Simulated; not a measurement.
# GaN: from a guess to a relaxed structure, part 2 of 2

The task: take a trial cell of GaN to zero force and stress.

DFT PBE, scalar-relativistic, plane waves, PAW.

## (5) Final relaxation

The end of the coarse run is made exact in the group found at a tolerance of 0.06 Å and reduced to its primitive cell. 

The input, input.yaml:

```yaml
crystal:
  lattice:
    - [0.0, 2.8785720675, 2.8785720675]
    - [2.8785720675, 0.0, 2.8785720675]
    - [2.8785720675, 2.8785720675, 0.0]
  atoms:
    - { symbol: Ga, position: [0.5, 0.5, 0.5] }
    - { symbol: Ga, position: [0.75, 0.75, 0.75] }
    - { symbol: "N", position: [0.25, 0.25, 0.25] }
    - { symbol: "N", position: [0.0, 0.0, 0.0] }
basis:
  ecutwfc: 420
kpoints:
  mp_grid: { grid: [14, 14, 14] }
hamiltonian:
  xc: pbe
scf:
  occupations: { method: gaussian, width: 0.1 }
output:
  forces: true
  stress: true
  eigenvalues: true
  write_density: true
  write_potential: true
  elf: true
  volumetric_format: npy
relax:
  adjacent_minimum: "off"
  f_tol: 0.01
  max_steps: 80
  cell: { stress_tol: 0.05 }
```

Launch:

```sh
$ dft run input.yaml --threads 1 --pin off --max-ram 2560MiB --backend cpu --events-out ev --progress --plain --runs-dir out
```

Log:

```text
Warning: RAYON_NUM_THREADS=1 ignored (pool sized by the plan → 1); use --threads N
Engine: dft, x86_64-unknown-linux-gnu
Pseudopotentials: kind: paw
Pseudopotential: Ga, paw, valence charge 13, recommended cutoff 420 eV (normal), Ga.paw
Pseudopotential: N, paw, valence charge 5, recommended cutoff 420 eV (normal), N.paw
Functional definition: PBE
  parameter kappa = 0.804
  parameter beta = 0.06672455060314922
  exchange = pbe_x(kappa = kappa, mu = beta*pi^2/3)
  correlation = pbe_c(beta = beta)
Crystal: 4 atoms, lattice volume = 47.705 Å³
Basis set: ecut = 420 eV, 941 PW (Γ), exchange–correlation on 60×60×60 points (8 copies of the dense FFT grid, shifted against one another)
Bands: 22, of which v1, the nominal top of the filled ones, is band 18 counted from 1 (17 counted from 0)
Symmetry: 48 space group operations
Space group: Fd-3m (ITA 227), of the structure as read, at distance tolerance 3.6e-5 Å
k-points: 104 of 2744
Non-local potential: Ga, projectors of the file, l = 0: 2, l = 1: 2, l = 2: 3, l = 3: 1
Non-local potential: N, projectors of the file, l = 0: 2, l = 1: 2, l = 2: 1
PAW form: soft (Blöchl's): semilocal exchange-correlation on the pseudo side does not see the compensation charge
PAW one-centre angular grid: Ga, 590 points (default); XC on 64 Gauss nodes
PAW one-centre angular grid: N, 110 points (default); XC on 64 Gauss nodes
Initial density: superposition of atomic densities (neutral atoms: chi_scale 0, normalization atom), corrected by the library's trained network
Initial wavefunctions: pseudopotential atomic-orbital guess
Functional: x = pbe(κ = 0.804, μ = 0.2195149727645171), c = pbe(β = 0.06672455060314922)
SCF iter   1: F=—  HF=-8326.620757 eV  |F-HF|=—  |Δ(HF+E_count)|=         —  Δρ=4.02e-3  dr2=1.21e-2  ethr=1.77e-3  ⟨swp⟩=4.4  Hψ=8824  notcnv=0
preconditioner: auto → Kerker (q_TF=auto, 2.603 Å⁻¹)  [metal: Δε(μ)=0.021 eV  Ē_g=12.870 eV  σ=0.100 eV  W_gap=0.12  n_scr=14 (ndim 8)  ℏωp=32.3 eV  f_vac=0.000  D(μ)=2.24/eV (n_scr^D=14)]
SCF iter   2: F=—  HF=-8326.619215 eV  |F-HF|=—  |Δ(HF+E_count)|=   1.54e-3  Δρ=1.89e-3  dr2=2.63e-3  ethr=3.36e-5  ⟨swp⟩=1.1  Hψ=3131  notcnv=0
SCF iter   3: F=—  HF=-8326.618909 eV  |F-HF|=—  |Δ(HF+E_count)|=   3.06e-4  Δρ=4.16e-4  dr2=1.30e-4  ethr=7.31e-6  ⟨swp⟩=2.3  Hψ=3514  notcnv=0
SCF iter   4: F=—  HF=-8326.618868 eV  |F-HF|=—  |Δ(HF+E_count)|=   4.19e-5  Δρ=2.28e-4  dr2=1.82e-5  ethr=3.62e-7  ⟨swp⟩=2.2  Hψ=3741  notcnv=0
SCF iter   5: F=—  HF=-8326.618861 eV  |F-HF|=—  |Δ(HF+E_count)|=   6.94e-6  Δρ=4.02e-5  dr2=4.67e-7  ethr=5.07e-8  ⟨swp⟩=2.0  Hψ=4159  notcnv=0
SCF iter   6: F=-8326.618861 eV  HF=-8326.618861 eV  |F-HF|=8.04e-9  |Δ(HF+E_count)|=   1.18e-7  Δρ=9.56e-6  dr2=2.52e-8  ethr=2.78e-10  ⟨swp⟩=8.4  Hψ=16187  notcnv=0
SCF 1 converged in 6 iterations: F = -8326.618861 eV  dr2 = 2.52e-8
relax step   1: F+E_penalty+E_count = -8326.61886071 eV  Δ(F+E_penalty+E_count) = +0.000e0 eV  max|allowed force component| = 3.469e-17 eV/Å  Δτ_max = 0.0000 Å  P = -0.483 GPa  Ω = 47.705 Å³  (6 SCF iters, dr2 threshold 1.00e-7 eV, accepted)
Crystal: 4 atoms, lattice volume = 47.529 Å³
Initial density: handed on by an earlier stage of this run
Initial wavefunctions: those handed on with the density
iter 1 solved again at ethr=6.32e-8 eV; its pass at ethr=3.10e-3 eV (dr2=2.27e-5 eV) is discarded
SCF iter   1: F=—  HF=-8326.619609 eV  |F-HF|=—  |Δ(HF+E_count)|=         —  Δρ=2.24e-4  dr2=2.27e-5  ethr=6.32e-8  ⟨swp⟩=2.0  Hψ=11387  notcnv=0
preconditioner: auto → Kerker (q_TF=auto, 2.605 Å⁻¹)  [metal: Δε(μ)=0.010 eV  Ē_g=12.924 eV  σ=0.100 eV  W_gap=0.05  n_scr=14 (ndim 8)  ℏωp=32.3 eV  f_vac=0.000  D(μ)=2.26/eV (n_scr^D=14)]
SCF iter   2: F=—  HF=-8326.619605 eV  |F-HF|=—  |Δ(HF+E_count)|=   3.25e-6  Δρ=1.11e-4  dr2=5.50e-6  ethr=6.29e-8  ⟨swp⟩=1.1  Hψ=2299  notcnv=0
iter 3 did not close the SCF: its close was put off for the readings that it lacked (scf_convergence_deferred on its scf_iter line)
SCF iter   3: F=-8326.619605 eV  HF=-8326.619605 eV  |F-HF|=2.61e-8  |Δ(HF+E_count)|=   5.25e-7  Δρ=1.85e-5  dr2=8.59e-8  ethr=1.53e-8  ⟨swp⟩=2.0  Hψ=2748  notcnv=0
iter 4 did not close the SCF: its close was put off for the readings that it lacked (scf_convergence_deferred on its scf_iter line)
SCF iter   4: F=-8326.619605 eV  HF=-8326.619605 eV  |F-HF|=2.63e-8  |Δ(HF+E_count)|=   2.54e-8  Δρ=9.14e-6  dr2=2.32e-8  ethr=2.38e-10  ⟨swp⟩=2.0  Hψ=4119  notcnv=0
iter 5 did not close the SCF: its close was put off for the readings that it lacked (scf_convergence_deferred on its scf_iter line)
SCF iter   5: F=-8326.619605 eV  HF=-8326.619605 eV  |F-HF|=3.78e-10  |Δ(HF+E_count)|=   3.78e-9  Δρ=1.98e-6  dr2=1.18e-9  ethr=6.44e-11  ⟨swp⟩=2.0  Hψ=3934  notcnv=0
SCF iter   6: F=-8326.619605 eV  HF=-8326.619605 eV  |F-HF|=2.00e-10  |Δ(HF+E_count)|=  1.09e-11  Δρ=5.66e-7  dr2=2.49e-10  ethr=3.29e-12  ⟨swp⟩=4.1  Hψ=11450  notcnv=0
SCF 2 converged in 6 iterations: F = -8326.619605 eV  dr2 = 2.49e-10
relax step   2: F+E_penalty+E_count = -8326.61960498 eV  Δ(F+E_penalty+E_count) = -7.443e-4 eV  max|allowed force component| = 3.539e-16 eV/Å  Δτ_max = 0.0000 Å  P = -0.085 GPa  Ω = 47.529 Å³  energy of the carried Pulay correction = +4.314e-4 eV  (6 SCF iters, dr2 threshold 4.00e-7 eV, accepted)
Crystal: 4 atoms, lattice volume = 47.491 Å³
iter 1 solved again at ethr=2.95e-9 eV; its pass at ethr=3.10e-3 eV (dr2=1.06e-6 eV) is discarded
SCF iter   1: F=—  HF=-8326.619708 eV  |F-HF|=—  |Δ(HF+E_count)|=         —  Δρ=4.82e-5  dr2=1.04e-6  ethr=2.95e-9  ⟨swp⟩=2.0  Hψ=11378  notcnv=0
preconditioner: auto → Kerker (q_TF=auto, 2.605 Å⁻¹)  [metal: Δε(μ)=0.010 eV  Ē_g=12.928 eV  σ=0.100 eV  W_gap=0.05  n_scr=14 (ndim 8)  ℏωp=32.3 eV  f_vac=0.000  D(μ)=2.26/eV (n_scr^D=14)]
SCF iter   2: F=—  HF=-8326.619707 eV  |F-HF|=—  |Δ(HF+E_count)|=   4.22e-7  Δρ=2.41e-5  dr2=2.54e-7  ethr=2.90e-9  ⟨swp⟩=1.1  Hψ=2300  notcnv=0
iter 3 did not close the SCF: its close was put off for the readings that it lacked (scf_convergence_deferred on its scf_iter line)
SCF iter   3: F=-8326.619707 eV  HF=-8326.619707 eV  |F-HF|=8.11e-10  |Δ(HF+E_count)|=   2.12e-8  Δρ=3.91e-6  dr2=4.03e-9  ethr=7.06e-10  ⟨swp⟩=2.0  Hψ=2759  notcnv=0
iter 4 did not close the SCF: its close was put off for the readings that it lacked (scf_convergence_deferred on its scf_iter line)
SCF iter   4: F=-8326.619707 eV  HF=-8326.619707 eV  |F-HF|=3.28e-9  |Δ(HF+E_count)|=   3.01e-9  Δρ=1.89e-6  dr2=1.10e-9  ethr=1.12e-11  ⟨swp⟩=2.0  Hψ=4160  notcnv=0
iter 5 did not close the SCF: its close was put off for the readings that it lacked (scf_convergence_deferred on its scf_iter line)
SCF iter   5: F=-8326.619707 eV  HF=-8326.619707 eV  |F-HF|=3.09e-11  |Δ(HF+E_count)|=   1.12e-9  Δρ=4.84e-7  dr2=7.04e-11  ethr=3.05e-12  ⟨swp⟩=2.0  Hψ=4082  notcnv=0
SCF iter   6: F=-8326.619707 eV  HF=-8326.619707 eV  |F-HF|=1.46e-11  |Δ(HF+E_count)|=  9.09e-12  Δρ=1.37e-7  dr2=1.56e-11  ethr=1.00e-12  ⟨swp⟩=4.1  Hψ=9811  notcnv=0
SCF 3 converged in 6 iterations: F = -8326.619707 eV  dr2 = 1.56e-11
relax step   3: F+E_penalty+E_count = -8326.61970720 eV  Δ(F+E_penalty+E_count) = -1.022e-4 eV  max|allowed force component| = 1.688e-16 eV/Å  Δτ_max = 0.0000 Å  P = +0.001 GPa  Ω = 47.491 Å³  energy of the carried Pulay correction = +5.237e-4 eV  (6 SCF iters, accepted)
Initial wavefunctions: pseudopotential atomic-orbital guess (no wavefunctions were taken with the density)
iter 1 solved again at ethr=1.12e-8 eV; its pass at ethr=3.10e-3 eV (dr2=4.04e-6 eV) is discarded
SCF iter   1: F=—  HF=-8326.619222 eV  |F-HF|=—  |Δ(HF+E_count)|=         —  Δρ=1.89e-5  dr2=3.52e-8  ethr=1.12e-8  ⟨swp⟩=3.0  Hψ=15836  notcnv=0
preconditioner: auto → Kerker (q_TF=auto, 2.605 Å⁻¹)  [metal: Δε(μ)=0.010 eV  Ē_g=12.928 eV  σ=0.100 eV  W_gap=0.06  n_scr=14 (ndim 8)  ℏωp=32.3 eV  f_vac=0.000  D(μ)=2.26/eV (n_scr^D=14)]
SCF iter   2: F=—  HF=-8326.619223 eV  |F-HF|=—  |Δ(HF+E_count)|=   1.54e-6  Δρ=1.10e-5  dr2=1.33e-8  ethr=9.79e-11  ⟨swp⟩=2.0  Hψ=4147  notcnv=0
SCF iter   3: F=—  HF=-8326.619223 eV  |F-HF|=—  |Δ(HF+E_count)|=   1.96e-8  Δρ=2.73e-6  dr2=5.74e-10  ethr=3.69e-11  ⟨swp⟩=2.0  Hψ=4168  notcnv=0
SCF iter   4: F=—  HF=-8326.619223 eV  |F-HF|=—  |Δ(HF+E_count)|=  6.86e-10  Δρ=7.37e-7  dr2=1.96e-10  ethr=1.60e-12  ⟨swp⟩=2.0  Hψ=4177  notcnv=0
iter 5 did not close the SCF: its close was put off for the readings that it lacked (scf_convergence_deferred on its scf_iter line)
SCF iter   5: F=-8326.619223 eV  HF=-8326.619223 eV  |F-HF|=3.64e-12  |Δ(HF+E_count)|=  3.64e-12  Δρ=1.30e-7  dr2=3.73e-12  ethr=1.00e-12  ⟨swp⟩=2.9  Hψ=4320  notcnv=0
SCF iter   6: F=-8326.619223 eV  HF=-8326.619223 eV  |F-HF|=0.00e0  |Δ(HF+E_count)|=  7.28e-12  Δρ=2.50e-8  dr2=1.35e-13  ethr=1.00e-12  ⟨swp⟩=3.9  Hψ=9342  notcnv=0
SCF 4 converged in 6 iterations: F = -8326.619223 eV  dr2 = 1.35e-13
relax step   4: F+E_penalty+E_count = -8326.61922319 eV  Δ(F+E_penalty+E_count) = +4.840e-4 eV  max|allowed force component| = 1.388e-16 eV/Å  Δτ_max = 0.0000 Å  P = -0.014 GPa  Ω = 47.491 Å³  stress off target by 1.43e-2 GPa  SCF on the basis re-selected at this cell (its energy is not comparable with the rows above)  (6 SCF iters)
basis re-selected at this cell: Δ(F+E_penalty+E_count) = +4.840e-4 eV, ΔP = -0.015 GPa vs the last step (what re-selecting the basis moved, of the pressure what is left beyond the Pulay correction that the steps carried, after the strain that the cell walked since its last selection, with what the two solves' SCF thresholds leave and, on support functions, any second-order correction that the steps lacked; it is no measure of the basis error at this ecutwfc). This SCF's stress stands 1.43e-2 GPa from its target on what of the cell is left free (relax.cell.stress_tol is 5.00e-2 GPa) and its largest allowed force component is 1.39e-16 eV/Å (relax.f_tol is 1.00e-2 eV/Å): within both
SCF converged after 6 iterations
Free energy (F): -8326.619223 eV
Harris-Foulkes:  -8326.619223 eV  (|F-HF|=0.00e0)
Internal energy: -8326.607947 eV  (E = F + TS)
E sigma→0 (E₀):  -8326.613585 eV
Entropy (-TS):   -0.011276 eV (-2.819 meV/atom)
Fermi energy:    10.115444 eV
--- Per-component energies (eV) ---
  E_band       = -29.344589
  E_kinetic    = 472.868051
  E_local      = -3725.674818  (includes V_loc(G=0)·N_el)
  E_nonlocal   = 941.965817
  E_hartree    = 1697.956398
  E_xc         = -254.538358
  E_vxc        = -263.333558  (∫ρ·V_xc dr)
  E_paw        = -4225.438076  (= ΣΔE_a)
  E_vpaw       = -851.082964  (= ΣTr[D̂ρ^β])
  E_aug_tail   = 0.000077  (compensation charges beyond the density's cutoff)
  E_ewald      = -3233.747038
  E_smearing   = -0.011276  (= −TS)
  E_closure    = -0.000000  (closes the sum)
  Σ components = -8326.619223   (vs F -8326.619223, Δ=0.00e0)
--- Forces (eV/Å), atoms counted from 1 ---
  atom   1  Ga     0.00000000    -0.00000000    -0.00000000
  atom   2  Ga    -0.00000000     0.00000000     0.00000000
  atom   3  N     -0.00000000     0.00000000     0.00000000
  atom   4  N      0.00000000    -0.00000000    -0.00000000
  max |Σ_I F_I| component: 1.11e-16 eV/Å
--- Stress (GPa, compression-positive) ---
       -0.014259      -0.000000      -0.000000
       -0.000000      -0.014259       0.000000
       -0.000000       0.000000      -0.014259
  P = ⅓ Tr σ = -0.0143 GPa (-0.143 kbar)
--- Band table (eV; the first three rows and the last of 104) ---
  k-point 0: bands = ["-5.7182", "-5.0544", "-5.0544", "-5.0544", "-4.9912", "-4.9912", "-4.6590", "-4.6590", "-4.6590", "-4.5657", "-4.5657", "-1.0303", "4.2944", "7.6909", "7.6909", "7.6909", "8.4567", "8.4567", "8.4567", "12.6388", "12.6388", "12.6388"]
  k-point 1: bands = ["-5.6727", "-5.0611", "-5.0611", "-5.0546", "-4.9818", "-4.9818", "-4.6615", "-4.6615", "-4.6612", "-4.5642", "-4.5642", "-1.0681", "4.1933", "7.4337", "7.5804", "7.5804", "8.5598", "8.5598", "8.8102", "12.2482", "12.6002", "12.6002"]
  k-point 2: bands = ["-5.5441", "-5.0729", "-5.0729", "-5.0467", "-4.9634", "-4.9634", "-4.6698", "-4.6671", "-4.6671", "-4.5607", "-4.5607", "-1.1794", "3.8754", "7.2177", "7.3695", "7.3695", "8.7318", "8.7318", "9.2546", "11.7767", "12.5338", "12.5338"]
  k-point 103: bands = ["-5.2329", "-5.2329", "-4.9259", "-4.9259", "-4.8368", "-4.8368", "-4.7374", "-4.7374", "-4.5292", "-4.5292", "-2.9248", "-2.9248", "2.7145", "2.7145", "7.1584", "7.1584", "9.1913", "9.1913", "11.3775", "11.3775", "13.6901", "13.6901"]
--- Relaxed structure (3 steps of the walk, 3 accepted, 1 SCFs on fresh bases) ---
  F+E_penalty+E_count = -8326.61922319 eV   max|allowed force component| = 1.388e-16 eV/Å   (the final SCF, on the basis selected at the relaxed cell)
  cell:  # Å, volume = 47.4910 Å³
    - [7.643058049343385e-34, 2.874267099359023, 2.874267099359023]
    - [2.874267099359023, -3.311991821382134e-34, 2.874267099359023]
    - [2.874267099359023, 2.874267099359023, -3.311991821382134e-34]
  atoms:
    - { symbol: Ga, position: [0.5, 0.5, 0.5] }
    - { symbol: Ga, position: [0.75, 0.75, 0.75] }
    - { symbol: N, position: [0.25, 0.25, 0.25] }
    - { symbol: N, position: [-5.662595185799486e-35, -3.3958147744994486e-34, 2.921899115872537e-34] }
```

It took 26 s on 1 thread of Intel Xeon Platinum 8259CL at 2.50GHz (Skylake/Cascade Lake), shared host; peak memory 0.43 GiB.

Relaxation path:

```csv
step,energy from step 1 (eV/cell),largest force component (eV/Å),pressure (GPa),volume (Å³)
1,0.0000,0.0000,-0.48,47.70
2,-0.0007,0.0000,-0.09,47.53
3,-0.0008,0.0000,0.00,47.49
4,-0.0004,0.0000,-0.01,47.49
```

Step 1 is the start. Step 4 repeats the geometry before it on a plane-wave basis chosen anew for that cell, so its energy need not be comparable with the rows above.

Lengths and angles in the start's conventional setting:

|  | before | after | change |
| --- | --- | --- | --- |
| a (Å) | 5.757 | 5.749 | -0.1 % |
| b (Å) | 5.757 | 5.749 | -0.1 % |
| c (Å) | 5.757 | 5.749 | -0.1 % |
| volume (Å³/atom) | 11.93 | 11.87 | -0.4 % |
| shortest distance (Å) | 2.493 | 2.489 | -0.1 % |
| space group (0.01 Å) | Fd-3m | Fd-3m | same |

Forces and stress were held to the start's 48 operations: a distortion of lower symmetry was not tested.

Axes a, b and c in the maps are those of this run's conventional cell (a, b, c = 5.749, 5.749, 5.749 Å).

Density in a lattice plane of the grid's cell (edges 5.75 and 5.75 Å, at 0.000 of the third edge), which holds Ga and N.

Ten even steps from '0' (0.14 e/Å³) to '9' (44.72 e/Å³):
```
000000000002520000000000
000000000000000000000000
000000000000000000000000
000000000000000000000000
000000000000000000000000
000000000000000000000000
000000000000000000000000
000000000000000000000000
520000000000000000000002
961000000000000000000016
520000000000000000000002
000000000000000000000000
000000000000000000000000
000000000000000000000000
000000000000000000000000
000000000000000000000000
000000000000000000000000
000000000000000000000000
000000000002520000000000
000000000016961000000000
```
Columns run along the first of these edges and rows up along the second, over one cell in 24 and 20 even steps from the bottom left corner. Atoms in the plane (fractional): Ga at (0.00, 0.50), Ga at (0.50, 1.00), N at (0.00, 0.00), N at (0.50, 0.50).

ELF in the same plane.

Values, 12 rows by 12 columns:
```
0.74 0.80 0.36 0.15 0.25 0.21 0.09 0.21 0.25 0.15 0.37 0.80
0.55 0.36 0.14 0.14 0.25 0.25 0.24 0.25 0.25 0.14 0.14 0.37
0.14 0.15 0.14 0.13 0.14 0.15 0.14 0.15 0.14 0.13 0.14 0.15
0.24 0.25 0.25 0.14 0.14 0.36 0.55 0.37 0.14 0.14 0.25 0.25
0.09 0.21 0.25 0.15 0.36 0.80 0.74 0.80 0.37 0.15 0.25 0.21
0.36 0.09 0.24 0.14 0.55 0.74 0.08 0.74 0.55 0.14 0.24 0.09
0.09 0.21 0.25 0.15 0.37 0.80 0.74 0.80 0.36 0.15 0.25 0.21
0.24 0.25 0.25 0.14 0.14 0.37 0.55 0.36 0.14 0.14 0.25 0.25
0.14 0.15 0.14 0.13 0.14 0.15 0.14 0.15 0.14 0.13 0.14 0.15
0.55 0.37 0.14 0.14 0.25 0.25 0.24 0.25 0.25 0.14 0.14 0.36
0.74 0.80 0.37 0.15 0.25 0.21 0.09 0.21 0.25 0.15 0.36 0.80
0.08 0.74 0.55 0.14 0.24 0.09 0.36 0.09 0.24 0.14 0.55 0.74
```
Columns run along the first of these edges and rows up along the second, over one cell in 12 and 12 even steps from the bottom left corner. Atoms in the plane (fractional): Ga at (0.00, 0.50), Ga at (0.50, 1.00), N at (0.00, 0.00), N at (0.50, 0.50).

Both are smooth fields of the valence electrons: close to the nuclei they are not physical.

Maxima of ELF outside the ion cores: 0.85 in the shell around N, 0.7 Å from N.

## (6) Summary of results

What follows sums up all 2 parts. Changes of volume or cell count from the first structure of part 1.

| quantity | value |
| --- | --- |
| symmetry at the end (tolerance 0.05 Å) | space group Fd-3m (No. 227) |
| conventional cell | a = 5.749 Å, b = 5.749 Å, c = 5.749 Å, α = 90.00°, β = 90.00°, γ = 90.00° |
| volume | 11.87 Å³/atom |
| energy over the elements (uncorrected; H, N, O, F and Cl as molecules) | +1.86 eV/atom |
| gap on the mesh | none (metal) |

In words: The space group Fd-3m (No. 227) is kept, and the volume per atom shrinks by 28.8 % from the first guess. The formation energy is positive, so the separate elements lie lower. No finished test with a distortion of lower symmetry is shown, so the end may be a saddle point. Some metallic runs here have no spin polarisation while others do, so their energies compare only roughly. Other magnetic orders were not searched.
